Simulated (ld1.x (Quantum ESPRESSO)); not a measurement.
# Tin: generating and testing a PAW potential, part 2 of 2

Do these settings give a usable potential? It is generated, then checked for transferability, scattering, ghosts and hardness.

ld1.x (Quantum ESPRESSO) 7.5; LDA (PW92), scalar-relativistic. Earlier steps stand in the parts before.

## Step 3: Transferability test

Input file Sn.test.in:

```
 &input
   title='Sn', zed=50., rel=1, dft='PW', iswitch=2,
   config='[Kr] 4d10 5s2 5p2'
 /
 &test
   file_pseudo='Sn.UPF', nconf=10,
   configts(1)='4p6 4d10 5s2 5p2',
   configts(2)='4p6 4d10 5s2 5p1',
   configts(3)='4p6 4d10 5s2 5p0',
   configts(4)='4p6 4d10 5s1 5p0',
   configts(5)='4p6 4d10 5s0 5p0',
   configts(6)='4p5 4d10 5s2 5p2',
   configts(7)='4p6 4d10 5s1 5p2',
   configts(8)='4p6 4d9 5s2 5p3',
   configts(9)='4p6 4d10 5s2 5p2', lsdts(9)=1,
   configts(10)='4p6 4d10 5s2 5p1', lsdts(10)=1
 /
```

The run is started by

```sh
$ ld1.x < Sn.test.in > Sn.test.out
```

Sn.test.out, the pseudopotential blocks:

```text
     ---------------------- Testing the pseudopotential ----------------------

     Sn
     scalar relativistic calculation

     atomic number is 50.00   valence charge is 20.00
     dft =SLA  PW   NOGX NOGC   lsd =0 sic =0 latt =0  beta=0.20 tr2=1.0E-14
     mesh =1243 r(mesh) = 100.78374 xmin = -7.00 dx = 0.01250

     n l     nl             e AE (Ry)        e PS (Ry)    De AE-PS (Ry)
     2 1     4P   1( 6.00)       -6.58275       -6.58270       -0.00004
     3 2     4D   1(10.00)       -1.90391       -1.90389       -0.00002
     1 0     5S   1( 2.00)       -0.79456       -0.79456       -0.00001
     3 1     5P   1( 2.00)       -0.28427       -0.28426       -0.00001

     eps = 2.0E-15  iter =  6

     Etot =  -12343.733368 Ry,   -6171.866684 Ha, -167945.048200 eV
     Etotps =  -616.540981 Ry,    -308.270490 Ha,   -8388.467382 eV

     Ekin =     476.672709 Ry,     238.336355 Ha,    6485.462604 eV
     Encl =   -1060.999521 Ry,    -530.499761 Ha,  -14435.633890 eV
     Ehrt =     286.545854 Ry,     143.272927 Ha,    3898.654958 eV
     Ecxc =    -318.760023 Ry,    -159.380012 Ha,   -4336.951054 eV
     (Ecc =     -14.272210 Ry,      -7.136105 Ha,    -194.183305 eV)

     ---------------------- End of pseudopotential test ----------------------

     ---------------------- Testing the pseudopotential ----------------------

     Sn
     [...]
     n l     nl             e AE (Ry)        e PS (Ry)    De AE-PS (Ry)
     2 1     4P   1( 6.00)       -7.17499       -7.17486       -0.00013
     3 2     4D   1(10.00)       -2.49399       -2.49390       -0.00009
     1 0     5S   1( 2.00)       -1.33455       -1.33448       -0.00007
     3 1     5P   1( 1.00)       -0.77314       -0.77311       -0.00003

     eps = 3.1E-15  iter = 11

     Etot =  -12343.212111 Ry,   -6171.606055 Ha, -167937.956130 eV
     Etotps =  -616.019615 Ry,    -308.009807 Ha,   -8381.373835 eV
     dEtot_ae =       0.521258 Ry
     dEtot_ps =       0.521366 Ry,   Delta E=      -0.000109 Ry

     [...]
     ---------------------- End of pseudopotential test ----------------------

     ---------------------- Testing the pseudopotential ----------------------

     Sn
     [...]
     n l     nl             e AE (Ry)        e PS (Ry)    De AE-PS (Ry)
     2 1     4P   1( 6.00)       -7.87510       -7.87524        0.00013
     3 2     4D   1(10.00)       -3.18922       -3.18937        0.00014
     1 0     5S   1( 2.00)       -1.94992       -1.94980       -0.00012
     3 1     5P   1( 0.00)       -1.33233       -1.33236        0.00003

     eps = 5.6E-15  iter = 15

     Etot =  -12342.164169 Ry,   -6171.082085 Ha, -167923.698163 eV
     Etotps =  -614.971419 Ry,    -307.485709 Ha,   -8367.112401 eV
     dEtot_ae =       1.569199 Ry
     dEtot_ps =       1.569562 Ry,   Delta E=      -0.000363 Ry

     [...]
     ---------------------- End of pseudopotential test ----------------------

     ---------------------- Testing the pseudopotential ----------------------

     Sn
     [...]
     n l     nl             e AE (Ry)        e PS (Ry)    De AE-PS (Ry)
     2 1     4P   1( 6.00)       -8.76199       -8.76261        0.00062
     3 2     4D   1(10.00)       -4.06308       -4.06372        0.00064
     1 0     5S   1( 1.00)       -2.67939       -2.67887       -0.00052
     3 1     5P   1( 0.00)       -1.99568       -1.99578        0.00010

     eps = 2.6E-15  iter = 14

     Etot =  -12339.852864 Ry,   -6169.926432 Ha, -167892.251247 eV
     Etotps =  -612.659941 Ry,    -306.329971 Ha,   -8335.663148 eV
     dEtot_ae =       3.880504 Ry
     dEtot_ps =       3.881040 Ry,   Delta E=      -0.000535 Ry

     [...]
     ---------------------- End of pseudopotential test ----------------------

     ---------------------- Testing the pseudopotential ----------------------

     Sn
     [...]
     n l     nl             e AE (Ry)        e PS (Ry)    De AE-PS (Ry)
     2 1     4P   1( 6.00)       -9.70707       -9.70849        0.00142
     3 2     4D   1(10.00)       -4.99106       -4.99252        0.00147
     1 0     5S   1( 0.00)       -3.43032       -3.42925       -0.00106
     3 1     5P   1( 0.00)       -2.67662       -2.67707        0.00045

     eps = 8.4E-15  iter = 13

     Etot =  -12336.798591 Ry,   -6168.399296 Ha, -167850.695751 eV
     Etotps =  -609.605834 Ry,    -304.802917 Ha,   -8294.109901 eV
     dEtot_ae =       6.934777 Ry
     dEtot_ps =       6.935147 Ry,   Delta E=      -0.000370 Ry

     [...]
     ---------------------- End of pseudopotential test ----------------------

     ---------------------- Testing the pseudopotential ----------------------

     Sn
     [...]
     n l     nl             e AE (Ry)        e PS (Ry)    De AE-PS (Ry)
     2 1     4P   1( 5.00)       -7.77161       -7.77348        0.00187
     3 2     4D   1(10.00)       -3.00732       -3.00772        0.00040
     1 0     5S   1( 2.00)       -1.51127       -1.51108       -0.00018
     3 1     5P   1( 2.00)       -0.89019       -0.89026        0.00007

     eps = 5.3E-15  iter = 26

     Etot =  -12336.574690 Ry,   -6168.287345 Ha, -167847.649426 eV
     Etotps =  -609.376790 Ry,    -304.688395 Ha,   -8290.993604 eV
     dEtot_ae =       7.158678 Ry
     dEtot_ps =       7.164191 Ry,   Delta E=      -0.005513 Ry

     [...]
     ---------------------- End of pseudopotential test ----------------------

     ---------------------- Testing the pseudopotential ----------------------

     Sn
     [...]
     n l     nl             e AE (Ry)        e PS (Ry)    De AE-PS (Ry)
     2 1     4P   1( 6.00)       -7.28700       -7.28676       -0.00025
     3 2     4D   1(10.00)       -2.60142       -2.60129       -0.00013
     1 0     5S   1( 1.00)       -1.40024       -1.39993       -0.00031
     3 1     5P   1( 2.00)       -0.82438       -0.82426       -0.00012

     eps = 4.3E-15  iter =  9

     Etot =  -12342.643487 Ry,   -6171.321744 Ha, -167930.219613 eV
     Etotps =  -615.451049 Ry,    -307.725524 Ha,   -8373.638100 eV
     dEtot_ae =       1.089881 Ry
     dEtot_ps =       1.089932 Ry,   Delta E=      -0.000051 Ry

     [...]
     ---------------------- End of pseudopotential test ----------------------

     ---------------------- Testing the pseudopotential ----------------------

     Sn
     [...]
     n l     nl             e AE (Ry)        e PS (Ry)    De AE-PS (Ry)
     2 1     4P   1( 6.00)       -7.06672       -7.06712        0.00040
     3 2     4D   1( 9.00)       -2.32618       -2.32573       -0.00045
     1 0     5S   1( 2.00)       -0.93548       -0.93532       -0.00016
     3 1     5P   1( 3.00)       -0.36371       -0.36358       -0.00013

     eps = 2.5E-15  iter = 21

     Etot =  -12341.942877 Ry,   -6170.971438 Ha, -167920.687325 eV
     Etotps =  -614.750169 Ry,    -307.375084 Ha,   -8364.102147 eV
     dEtot_ae =       1.790491 Ry
     dEtot_ps =       1.790812 Ry,   Delta E=      -0.000320 Ry

     [...]
     ---------------------- End of pseudopotential test ----------------------

     ---------------------- Testing the pseudopotential ----------------------

     Sn
     [...]
     n l     nl             e AE (Ry)        e PS (Ry)    De AE-PS (Ry)
     2 1     4P   1( 3.00)       -6.57538       -6.57538       -0.00000
     3 2     4D   1( 5.00)       -1.90042       -1.90044        0.00002
     1 0     5S   1( 1.00)       -0.82020       -0.82021        0.00002
     3 1     5P   1( 2.00)       -0.31145       -0.31145        0.00000
     2 1     4P   2( 3.00)       -6.56998       -6.56999        0.00001
     3 2     4D   2( 5.00)       -1.88737       -1.88739        0.00002
     1 0     5S   2( 1.00)       -0.74664       -0.74664       -0.00001
     3 1     5P   2( 0.00)       -0.23554       -0.23553       -0.00000

     eps = 6.7E-15  iter =  9

     Etot =  -12343.770808 Ry,   -6171.885404 Ha, -167945.557595 eV
     Etotps =  -616.578431 Ry,    -308.289216 Ha,   -8388.976921 eV
     dEtot_ae =      -0.037440 Ry
     dEtot_ps =      -0.037450 Ry,   Delta E=       0.000011 Ry

     [...]
     ---------------------- End of pseudopotential test ----------------------

     ---------------------- Testing the pseudopotential ----------------------

     Sn
     [...]
     n l     nl             e AE (Ry)        e PS (Ry)    De AE-PS (Ry)
     2 1     4P   1( 3.00)       -7.17463       -7.17453       -0.00010
     3 2     4D   1( 5.00)       -2.49604       -2.49598       -0.00006
     1 0     5S   1( 1.00)       -1.35442       -1.35436       -0.00006
     3 1     5P   1( 1.00)       -0.79429       -0.79427       -0.00003
     2 1     4P   2( 3.00)       -7.17114       -7.17103       -0.00011
     3 2     4D   2( 5.00)       -2.48773       -2.48766       -0.00008
     1 0     5S   2( 1.00)       -1.30870       -1.30864       -0.00007
     3 1     5P   2( 0.00)       -0.74528       -0.74526       -0.00002

     eps = 4.6E-15  iter = 15

     Etot =  -12343.224251 Ry,   -6171.612126 Ha, -167938.121311 eV
     Etotps =  -616.031751 Ry,    -308.015876 Ha,   -8381.538958 eV
     dEtot_ae =       0.509117 Ry
     dEtot_ps =       0.509230 Ry,   Delta E=      -0.000113 Ry

     [...]
     ---------------------- End of pseudopotential test ----------------------
```

The tests as a table, with energies relative to 4p6 4d10 5s2 5p2. Spin-polarised rows fill open shells by Hund's rule and count from the unpolarised reference.

| valence configuration | charge | ΔE all-electron (eV) | error AE − PS (meV) |
| --- | --- | --- | --- |
| 4p6 4d10 5s2 5p1 | +1 | 7.092 | -1.5 |
| 4p6 4d10 5s2 5p0 | +2 | 21.350 | -4.9 |
| 4p6 4d10 5s1 5p0 | +3 | 52.797 | -7.3 |
| 4p6 4d10 5s0 5p0 | +4 | 94.352 | -5.0 |
| 4p5 4d10 5s2 5p2 | +1 | 97.399 | -75 |
| 4p6 4d10 5s1 5p2 | +1 | 14.829 | -0.7 |
| 4p6 4d9 5s2 5p3 | 0 | 24.361 | -4.4 |
| 4p6 4d10 5s2 5p2 (spin-polarised) | 0 | -0.509 | +0.1 |
| 4p6 4d10 5s2 5p1 (spin-polarised) | +1 | 6.927 | -1.5 |

## Step 4: Logarithmic derivatives

Taken from the files of the generation run. The phase is arctan(r·u′/u) with u = r·R, unwrapped, with energies in Ry. A pole is an energy at which the radial function vanishes at the test radius. The pseudo phase is shifted by a multiple of π to meet the all-electron one at the reference energy. Levels narrower than the energy grid can be missing from the poles. The last column is the largest difference on the grid between −1 and +1 Ry.

| channel | radius (bohr) | reference (Ry) | poles AE | poles PS | window around the reference with phases within 0.05 rad (Ry) | largest difference near zero (rad) |
| --- | --- | --- | --- | --- | --- | --- |
| s | 1.95 | -0.79 | 4.24 | 2.59, 4.50 | below 2.5 | 0.000 |
| p | 1.95 | -0.28 | -6.46 | -6.46 | the whole range | 0.011 |
| d | 1.95 | -1.90 | -1.43 | -1.43 | the whole range | 0.000 |

Phases (rad) along the scan:

```csv
E (Ry),p AE,p PS,s AE,s PS
-9.00,1.371,1.370,1.401,1.380
-8.52,1.360,1.359,1.386,1.373
-8.04,1.344,1.343,1.375,1.365
-7.56,1.316,1.315,1.364,1.357
-7.08,1.235,1.233,1.353,1.347
-6.60,-1.287,-1.287,1.341,1.336
-6.12,-1.701,-1.701,1.327,1.323
-5.64,-1.752,-1.752,1.312,1.308
-5.16,-1.779,-1.780,1.293,1.290
-4.68,-1.800,-1.801,1.271,1.269
-4.20,-1.821,-1.822,1.244,1.242
-3.72,-1.843,-1.844,1.210,1.209
-3.24,-1.868,-1.870,1.165,1.164
-2.76,-1.899,-1.900,1.103,1.102
-2.28,-1.936,-1.938,1.013,1.012
-1.80,-1.986,-1.986,0.871,0.870
-1.32,-2.053,-2.053,0.626,0.626
-0.84,-2.150,-2.151,0.198,0.198
-0.36,-2.303,-2.303,-0.382,-0.382
0.12,-2.561,-2.562,-0.836,-0.836
0.60,-2.992,-2.998,-1.099,-1.099
1.08,-3.538,-3.554,-1.251,-1.251
1.56,-3.962,-3.983,-1.347,-1.348
2.04,-4.214,-4.237,-1.413,-1.418
2.52,-4.365,-4.388,-1.462,-1.499
3.00,-4.462,-4.486,-1.500,-4.623
3.48,-4.529,-4.556,-1.531,-4.660
3.96,-4.579,-4.608,-1.557,-4.687
4.44,-4.617,-4.651,-1.580,-4.710
4.92,-4.648,-4.688,-1.601,-4.730
```

## Step 5: Cutoff and ghost test in a Bessel basis

This step uses the generator's waves and projectors in a separate script. Basis: spherical Bessel functions vanishing at 20 bohr, q² up to the cutoff; potential fixed at the reference.

All-electron valence levels (Ry): 5s -0.7946, 4p -6.5827, 5p -0.2843, 4d -1.9039. The lowest levels of each channel (Ry) by cutoff; the last column sums, over occupied levels, occupation times the distance from the level at 400 Ry. A positive value at high cutoff is not a bound level.

```csv
cutoff (Ry),s #1,s #2,p #1,p #2,d #1,f #1,Σ f·Δε (mRy)
8,-8.1573,-0.7653,-2.3407,-0.1313,-0.0726,0.1068,44130.5
15,-13.0165,-0.7939,-6.2604,-0.2799,-0.5573,0.1068,15411.0
25,-16.4354,-0.7944,-6.5800,-0.2841,-1.3185,0.1068,5871.6
40,-20.3248,-0.7945,-6.5822,-0.2843,-1.8197,0.1068,846.0
60,-21.9047,-0.7946,-6.5827,-0.2843,-1.9016,0.1068,23.6
90,-22.4505,-0.7946,-6.5827,-0.2843,-1.9033,0.1068,6.2
120,-22.5503,-0.7946,-6.5827,-0.2843,-1.9038,0.1068,1.1
140,-22.5589,-0.7946,-6.5827,-0.2843,-1.9039,0.1068,0.9
180,-22.5637,-0.7946,-6.5827,-0.2843,-1.9039,0.1068,0.3
400,-22.5642,-0.7946,-6.5827,-0.2843,-1.9040,0.1068,0.0
```

The sum stays within 10 mRy from 90 Ry and within 1 mRy from 140 Ry. The sum leaves out empty levels, which can need more. Ghost test: ghost state, bound below the all-electron valence or empty levels of the same l: s at -307.0 eV.

## Step 6: What came out

The summary covers parts 1 to 2.

| quantity | value |
| --- | --- |
| cutoffs for 10 and 1 mRy, occupied levels | 90 Ry and 140 Ry |
| bound ghosts | s at -307.00 eV |
| largest test error (AE − PS), unpolarised tests | -75 meV, for 4p5 4d10 5s2 5p2 |
| largest phase difference near zero energy, channels read | 0.011 rad |
| lowest eigenvalue of the overlap (Bessel basis) | 0.569 (s) |
| density cutoff estimated by the generator | 452 Ry |

**Reading.** It has a bound ghost (s), a state that the atom doesn't have, and that rules the file out. The worst unpolarised test, 4p5 4d10 5s2 5p2, is off by 75 meV on 97.4 eV; by total energies transferability rates as fair. That test lies far up in energy; among those under 40 eV, nearer to bonding, the largest error is 4.9 meV. By its cutoff, 90 Ry for the looser tolerance, it is hard. The slowest occupied level is 4d: taken alone it needs 90 Ry to come within 1 mRy, against 35 Ry for 4p. Near zero energy the phases of the channels with partial waves agree within 0.011 rad. All of this concerns the isolated atom, not yet a solid.

Time and hardware: the calculation behind this took 2.1 s on one thread of Arm Neoverse V2. The machine was shared, so the time is rough.
